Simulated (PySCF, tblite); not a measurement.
**C₅H₁₁ClGeO: geometry, infrared bands and NMR shifts**

Wanted: the infrared bands and NMR shifts of C₅H₁₁ClGeO (`C[O][GeH2][CH2]/C(C)=C/Cl`), by calculation.

The runs use tblite 0.8.0 and PySCF 2.14.0, with density-fitted response routines of our own; the level of theory stands in each step. All values are computed, except where a source is named. Atoms count from 0, in the outputs and in this text.

## 1. The molecule as given

19 atoms, charge 0, multiplicity 1; geometry from: force field or distance geometry start.

Bonds of the start (Å): C0–O1 1.39, O1–Ge2 1.79, Ge2–C3 1.93, C3–C4 1.47, C4–C5 1.50, C4–C6 1.34, C6–Cl7 1.75, C0–H8 1.10, C0–H9 1.12, C0–H10 1.13, Ge2–H11 1.55, Ge2–H12 1.55, C3–H13 1.14, C3–H14 1.12, C5–H15 1.11, C5–H16 1.11, C5–H17 1.09, C6–H18 1.11.

## 2. Optimising the geometry with GFN2-xTB

The job: settings as JSON, then the geometry in Å.

```
{"job": {"kind": "relax", "xc": "GFN2-xTB", "basis": "xTB"}, "charge": 0, "multiplicity": 1}
C      3.541900     0.398700    -0.262000
O      2.280600     0.833800     0.122300
Ge     0.964300    -0.171800    -0.555700
C     -0.354100    -0.403000     0.829700
C     -1.748600    -0.216700     0.407400
C     -2.125900     1.118000    -0.160300
C     -2.632900    -1.214000     0.504500
Cl    -4.294800    -1.014900     0.000800
H      3.529200    -0.540700    -0.828100
H      4.221700     0.246600     0.620800
H      4.025700     1.215000    -0.867000
H      1.583800    -1.539900    -0.926800
H      0.391300     0.477000    -1.836400
H     -0.262700    -1.481000     1.179800
H     -0.050100     0.215800     1.707700
H     -3.197700     1.030300    -0.447700
H     -1.553500     1.388000    -1.067000
H     -2.006300     1.854800     0.639200
H     -2.321500    -2.186700     0.931300
```

Launch:

```
OMP_NUM_THREADS=1 python probes_run.py task.json out
```

This one command runs all jobs of the session in turn.

The log of the run:

```text
step      E/eV     max force
  0    -729.90224    2.132
  1    -730.07563    0.679
  2    -730.12956    0.558
  3    -730.17021    0.509
  4    -730.20495    0.509
  5    -730.22823    0.469
  6    -730.25155    0.320
  7    -730.27261    0.397
  8    -730.29084    0.356
  9    -730.30504    0.258
 10    -730.31530    0.207
 11    -730.32336    0.217
 12    -730.33086    0.237
 13    -730.33843    0.237
 14    -730.34531    0.181
 15    -730.35093    0.172
 16    -730.35575    0.175
 17    -730.36055    0.150
 18    -730.36578    0.185
 19    -730.37157    0.205
 20    -730.37748    0.183
 21    -730.38263    0.159
 22    -730.38677    0.156
 23    -730.39023    0.149
 24    -730.39345    0.151
 25    -730.39671    0.119
 26    -730.39971    0.148
 27    -730.40221    0.133
 28    -730.40430    0.113
 29    -730.40611    0.111
 30    -730.40783    0.114
 31    -730.40959    0.095
 32    -730.41137    0.125
 33    -730.41299    0.104
 34    -730.41426    0.065
 35    -730.41519    0.069
 36    -730.41597    0.104
 37    -730.41666    0.098
 38    -730.41719    0.059
 39    -730.41756    0.081
 40    -730.41790    0.054
 41    -730.41834    0.059
 42    -730.41870    0.049
 43    -730.41909    0.051
 44    -730.41942    0.047
 45    -730.41971    0.047
 46    -730.41998    0.041
 47    -730.42021    0.033
 48    -730.42040    0.029
 49    -730.42057    0.029
 50    -730.42076    0.040
 51    -730.42100    0.048
 52    -730.42128    0.051
 53    -730.42157    0.049
 54    -730.42183    0.044
 55    -730.42209    0.040
 56    -730.42235    0.040
 57    -730.42262    0.041
 58    -730.42290    0.056
 59    -730.42325    0.064
 60    -730.42376    0.056
 61    -730.42442    0.072
 62    -730.42511    0.078
 63    -730.42570    0.057
 64    -730.42621    0.062
 65    -730.42668    0.075
 66    -730.42708    0.069
 67    -730.42730    0.073
 68    -730.42754    0.037
 69    -730.42771    0.026
 70    -730.42796    0.054
 71    -730.42819    0.060
 72    -730.42839    0.039
 73    -730.42853    0.023
 74    -730.42865    0.025
 75    -730.42878    0.036
 76    -730.42897    0.041
 77    -730.42918    0.031
 78    -730.42937    0.028
 79    -730.42950    0.025
 80    -730.42960    0.024
 81    -730.42969    0.020
 82    -730.42978    0.019
 83    -730.42988    0.029
 84    -730.42998    0.035
 85    -730.43009    0.031
 86    -730.43023    0.032
 87    -730.43047    0.031
 88    -730.43064    0.029
 89    -730.43076    0.024
 90    -730.43086    0.020
 91    -730.43095    0.022
 92    -730.43107    0.026
 93    -730.43119    0.026
 94    -730.43130    0.024
 95    -730.43140    0.022
 96    -730.43155    0.033
 97    -730.43180    0.045
 98    -730.43212    0.055
 99    -730.43241    0.043
100    -730.43260    0.028
101    -730.43272    0.030
102    -730.43284    0.029
103    -730.43296    0.037
104    -730.43306    0.024
105    -730.43316    0.019
106    -730.43324    0.015
107    -730.43330    0.016
108    -730.43342    0.014
109    -730.43351    0.015
110    -730.43359    0.016
111    -730.43364    0.014
112    -730.43369    0.015
113    -730.43375    0.018
114    -730.43381    0.018
115    -730.43387    0.019
116    -730.43392    0.014
117    -730.43395    0.010
```

Step by step: (not every step is listed)

| step | energy from step 0 (eV) | largest force (eV/Å) |
| --- | --- | --- |
| 0 | 0.0000 | 2.1318 |
| 1 | -0.1734 | 0.6788 |
| 2 | -0.2273 | 0.5579 |
| 3 | -0.2680 | 0.5094 |
| 4 | -0.3027 | 0.5093 |
| 5 | -0.3260 | 0.4689 |
| 6 | -0.3493 | 0.3196 |
| 7 | -0.3704 | 0.3973 |
| 8 | -0.3886 | 0.3557 |
| 18 | -0.4635 | 0.1851 |
| 28 | -0.5021 | 0.1132 |
| 38 | -0.5149 | 0.0594 |
| 48 | -0.5182 | 0.0291 |
| 58 | -0.5207 | 0.0556 |
| 68 | -0.5253 | 0.0371 |
| 78 | -0.5271 | 0.0276 |
| 88 | -0.5284 | 0.0295 |
| 98 | -0.5299 | 0.0546 |
| 108 | -0.5312 | 0.0145 |
| 112 | -0.5314 | 0.0150 |
| 113 | -0.5315 | 0.0179 |
| 114 | -0.5316 | 0.0177 |
| 115 | -0.5316 | 0.0188 |
| 116 | -0.5317 | 0.0141 |
| 117 | -0.5317 | 0.0100 |

Close pairs (by a distance rule), those that changed most:

```
   bond  before (Å)  after (Å)  change (Å)
 Ge2–C3       1.926      1.987      +0.060
 C3–H13       1.137      1.090      -0.047
  C0–H9       1.125      1.091      -0.034
 C0–H10       1.125      1.093      -0.033
Ge2–H11       1.547      1.518      -0.029
 C6–H18       1.107      1.078      -0.028
Ge2–H12       1.546      1.519      -0.027
 C5–H15       1.113      1.086      -0.027
```

The end geometry stands in the next job.

## 3. Vibrational analysis with GFN2-xTB

The job: settings as JSON, then the geometry in Å.

```
{"job": {"kind": "ir", "xc": "GFN2-xTB", "basis": "xTB"}, "charge": 0, "multiplicity": 1}
C      3.670961     0.333460    -0.303800
O      2.376612     0.227988     0.245050
Ge     0.932210    -0.351125    -0.589657
C     -0.393881    -0.301306     0.888597
C     -1.804623    -0.190480     0.416367
C     -2.243158     1.174353    -0.005923
C     -2.584526    -1.263659     0.377791
Cl    -4.220370    -1.244909    -0.170774
H      4.054185    -0.640392    -0.618068
H      4.318532     0.734122     0.477533
H      3.689423     1.009145    -1.162432
H      1.208739    -1.730845    -1.157844
H      0.660382     0.565493    -1.769719
H     -0.252784    -1.201711     1.487240
H     -0.135620     0.558230     1.508960
H     -3.183026     1.138470    -0.549339
H     -1.477416     1.623625    -0.639264
H     -2.371417     1.810989     0.869633
H     -2.254027    -2.242196     0.688186
```

The log of the run:

```text
mode    cm-1     km/mol
  1       8.4      0.44
  2      38.2      0.27
  3      80.9      3.98
  4      91.5      3.74
  5      95.4      0.30
  6     106.2      0.78
  7     124.8      0.29
  8     214.5      2.02
  9     222.9      0.11
 10     229.2      5.92
 11     339.2      3.78
 12     417.0     38.05
 13     423.7      8.66
 14     477.0    120.97
 15     503.5     35.51
 16     578.8     35.31
 17     605.9     33.54
 18     682.2    270.35
 19     752.0     15.40
 20     772.7     20.12
 21     801.0     48.38
 22     835.6    210.21
 23     903.4     31.19
 24    1009.9     25.26
 25    1037.2      3.46
 26    1057.7    192.28
 27    1098.9      2.21
 28    1131.8      2.21
 29    1139.9     12.50
 30    1166.3      0.67
 31    1191.0    105.94
 32    1282.0      4.95
 33    1395.5     25.29
 34    1415.1      1.77
 35    1429.5      3.60
 36    1462.6      3.01
 37    1470.3      2.15
 38    1481.9      4.96
 39    1486.8      1.89
 40    1690.4      3.73
 41    1837.2    204.52
 42    1887.0    552.36
 43    2935.5     45.88
 44    2947.5     40.67
 45    2962.2     15.13
 46    2972.3     22.91
 47    2980.0     38.10
 48    2990.8     22.54
 49    3005.1     17.76
 50    3055.6     21.64
 51    3078.2     13.31
```

The strongest bands and the atoms that carry them (share of the mass-weighted mode):

```csv
cm⁻¹,km/mol,atoms
477,121.0,"O1 50 %, Ge2 19 %"
682,270.4,"H12 52 %, H11 34 %"
801,48.4,"C6 29 %, C3 18 %, C5 15 %, H13 12 %"
836,210.2,"H11 49 %, H12 48 %"
1058,192.3,"O1 50 %, C0 46 %"
1191,105.9,"H18 26 %, C3 21 %, H13 17 %, C4 15 %"
1837,204.5,"H12 60 %, H11 39 %"
1887,552.4,"H11 60 %, H12 39 %"
```

## 4. Shielding tensors: PBE0/pcSseg-1

The job, as its differences from that of step 3:

```diff
@@ -1,2 +1,2 @@
-{"job": {"kind": "ir", "xc": "GFN2-xTB", "basis": "xTB"}, "charge": 0, "multiplicity": 1}
+{"job": {"kind": "nmr", "xc": "PBE0", "basis": "pcSseg-1"}, "charge": 0, "multiplicity": 1}
 C      3.670961     0.333460    -0.303800
```

With the program's defaults for keys left out, this is: GIAO PBE0/pcSseg-1 NMR shielding, non-relativistic, gas phase.

The log of the run:

```text
coarse grid: 72008 points
cycle   1  E = -2808.4121093186  dE =  1.793e-01  |g| = 1.122e+00  |ddm| = 3.992e+00
cycle   2  E = -2808.1621985359  dE =  2.499e-01  |g| = 1.581e+00  |ddm| = 1.837e+00
cycle   3  E = -2808.5451812457  dE = -3.830e-01  |g| = 2.807e-01  |ddm| = 1.414e+00
cycle   4  E = -2808.5587647308  dE = -1.358e-02  |g| = 7.474e-02  |ddm| = 2.328e-01
cycle   5  E = -2808.5594065709  dE = -6.418e-04  |g| = 1.352e-02  |ddm| = 5.977e-02
cycle   6  E = -2808.5594392213  dE = -3.265e-05  |g| = 4.466e-03  |ddm| = 1.951e-02
cycle   7  E = -2808.5594434963  dE = -4.275e-06  |g| = 1.323e-03  |ddm| = 6.126e-03
final grid: 151128 points
cycle   8  E = -2808.5593813028  dE =  4.947e-07  |g| = 1.974e-03  |ddm| = 4.054e-03
cycle   9  E = -2808.5593795384  dE =  1.764e-06  |g| = 3.272e-03  |ddm| = 5.153e-03
cycle  10  E = -2808.5593822891  dE = -2.751e-06  |g| = 2.800e-04  |ddm| = 3.196e-03
cycle  11  E = -2808.5593823081  dE = -1.899e-08  |g| = 3.091e-05  |ddm| = 2.912e-04
cycle  12  E = -2808.5593823083  dE = -2.269e-10  |g| = 7.082e-06  |ddm| = 4.592e-05
converged SCF energy = -2808.5593823083

GIAO shielding tensors (ppm)
atom      isotropic    diamagn.    paramagn.     s11        s22        s33       span
  0 C      128.863     239.241    -110.378     99.907    100.678    186.004     86.097
  1 O      341.119     404.913     -63.794    304.068    338.866    380.422     76.354
  2 Ge    1352.487    2758.424   -1405.937   1264.396   1275.824   1517.241    252.845
  3 C      157.847     251.427     -93.580    131.605    153.459    188.478     56.873
  4 C       44.834     260.100    -215.266    -68.397     46.344    156.556    224.953
  5 C      166.866     245.341     -78.475    153.667    163.171    183.759     30.092
  6 C       64.022     248.656    -184.634    -26.257    107.620    110.704    136.962
  7 Cl     768.938    1145.234    -376.297    564.743    782.399    959.671    394.928
  8 H       28.102      27.428       0.674     23.710     25.311     35.284     11.574
  9 H       27.628      27.141       0.487     23.050     24.917     34.916     11.866
 10 H       28.092      27.869       0.223     23.675     25.358     35.243     11.569
 11 H       26.779      30.861      -4.082     20.371     22.476     37.491     17.120
 12 H       26.677      30.877      -4.200     20.267     23.069     36.696     16.429
 13 H       29.172      33.300      -4.129     24.317     29.280     33.917      9.600
 14 H       29.657      33.006      -3.349     24.925     29.634     34.413      9.488
 15 H       29.023      28.855       0.168     23.280     30.118     33.671     10.391
 16 H       29.999      30.696      -0.696     24.478     30.873     34.648     10.170
 17 H       30.043      27.958       2.085     26.272     27.085     36.772     10.500
 18 H       25.896      30.918      -5.022     20.402     27.266     30.018      9.616
```

Wall time 1.8 min (1 thread of Arm Neoverse N1, shared host); peak memory 0.99 GiB.

Shifts follow as δ = σ(reference) − σ, with reference shieldings (ppm) from runs at the same level and on the same kind of geometry: ¹H TMS 31.72, ¹³C TMS 186.9, ¹⁷O H2O 336.1, ⁷³Ge GeMe4 1331, ³⁵Cl HCl 950. The references are single molecules in the gas phase, so shifts against H2O, NH3, PH3, H3PO4 or CFCl3 are not on the usual liquid scales and can be off by tens of ppm. Atoms listed in one row are averaged.

| atoms | environment | σ (ppm) | δ (ppm) |
| --- | --- | --- | --- |
| C4 | fully substituted alkene carbon | 44.8 | 142.1 |
| C6 | alkene CH | 64.0 | 122.9 |
| C0 | methyl carbon bonded to O | 128.9 | 58.1 |
| C3 | allylic sp3 CH2 bonded to Ge | 157.8 | 29.1 |
| C5 | allylic methyl carbon | 166.9 | 20.1 |
| H18 | hydrogen on an alkene CH | 25.90 | 5.82 |
| H11, H12 | hydrogen on a germanium bonded to C, O | 26.73 | 4.99 |
| H8, H9, H10 | hydrogen on a methyl carbon bonded to O | 27.94 | 3.78 |
| H13, H14 | hydrogen on an allylic sp3 CH2 bonded to Ge | 29.41 | 2.30 |
| H15, H16, H17 | hydrogen on an allylic methyl carbon | 29.69 | 2.03 |
| O1 | oxygen bonded to C, Ge | 341.1 | -5.0 |
| Ge2 | germanium bonded to C, O, 2 H | 1352 | -22 |
| Cl7 | chlorine bonded to C | 769 | 181 |

Charges from the same density, by scheme (e):

```
atoms  Mulliken    IAO  Hirshfeld  ESP fit
   C0      0.00  -0.20      -0.05    -0.20
   O1     -0.73  -0.62      -0.26    -0.39
  Ge2      0.70   0.87       0.42     0.71
   C3     -0.37  -0.50      -0.14    -0.80
   C4     -0.36   0.02       0.00     0.53
   C5     -0.13  -0.43      -0.12    -0.56
   C6     -0.04  -0.21      -0.06    -0.48
  Cl7     -0.11  -0.04      -0.04    -0.06
```

Mayer bond orders: C0–O1 0.92, O1–Ge2 0.81, Ge2–C3 0.93, C3–C4 1.03, C4–C5 1.06, C4–C6 1.80, C6–Cl7 1.03.

Orbitals, density, ELF and potential are computed afterwards from the orbital file.

Frontier orbitals at PBE0/pcSseg-1, with the share of their density that lies nearest to each atom:

```csv
orbital,energy (eV),lies on
HOMO,-6.81,"C4, C6 about 26 % each; Cl7 24 %"
LUMO,0.04,"C4, C6 about 30 % each; H18 8 %; Cl7 6 %"
```

ELF in a plane through or near 6 of the atoms.

Ten even steps from '0' (0.00) to '9' (1.00):
```
0000000000000000000000000000
0000000000000000000000000000
0000000000000000000000000000
0000000000000000000000000000
0000000000000008951110000000
0000023100000019983786000000
0000499700023009996999000000
0000699810035106875995000000
0000499811145300255770131000
0000157523233230364006875100
0000388414173141476238887200
0004999502234231388581777200
0004999401443310166473388300
0001799101698200057647897200
0000010002897100079713675100
0000000001574000079600331000
0000000000000000002100000000
0000000000000000000000000000
0000000000000000000000000000
0000000000000000000000000000
```
The map spans 13.8 Å across and 9.5 Å up, centred on the molecule. Atoms in the plane (x, y in Å): Ge2 (-1.0, -0.3), Cl7 (4.2, -0.9), H8 (-4.1, -0.8), H10 (-3.8, 0.9), H15 (3.0, 1.4), H16 (1.3, 1.8).

On the surface of density 0.002 e/bohr³ the electrostatic potential runs from -1.30 V near O1 to 1.11 V near H11.

## 5. Results

| quantity | value |
| --- | --- |
| strongest single infrared mode (GFN2-xTB) | 1887 cm⁻¹, 552 km/mol |
| zero-point energy (GFN2-xTB) | 88.5 kcal/mol |
| ¹³C shifts against TMS (PBE0/pcSseg-1) | 142.1, 122.9, 58.1, 29.1, 20.1 ppm |
| ¹H shifts against TMS (PBE0/pcSseg-1, means over atoms taken as alike) | 5.82, 4.99, 3.78, 2.30, 2.03 ppm |
| ¹⁷O shifts against H2O (PBE0/pcSseg-1) | -5.0 ppm |
| ⁷³Ge shifts against GeMe4 (PBE0/pcSseg-1) | -22 ppm |
| ³⁵Cl shifts against HCl (PBE0/pcSseg-1) | 181 ppm |
| surface potential, least and greatest | -1.30 V and 1.11 V |

In words: Relaxing lowered the energy by 0.532 eV in 117 steps; the close pair that moved most is Ge2–C3, from 1.926 to 1.987 Å. No mode is imaginary among the 51: a minimum at this level. The strongest single mode, at 1887 cm⁻¹, moves mainly H11 and H12. GFN2-xTB is a fitted tight-binding method: band positions and strengths are rough. Its intensities can rank the bands wrongly. The most deshielded hydrogen is H18 (hydrogen on an alkene CH), at 5.82 ppm: olefinic region. At PBE0/pcSseg-1: Shielding is most anisotropic at Cl7 (span 395 ppm, paramagnetic term -376 ppm). Spin-orbit coupling is left out, which matters for shieldings and couplings at and beside the heavy atoms.
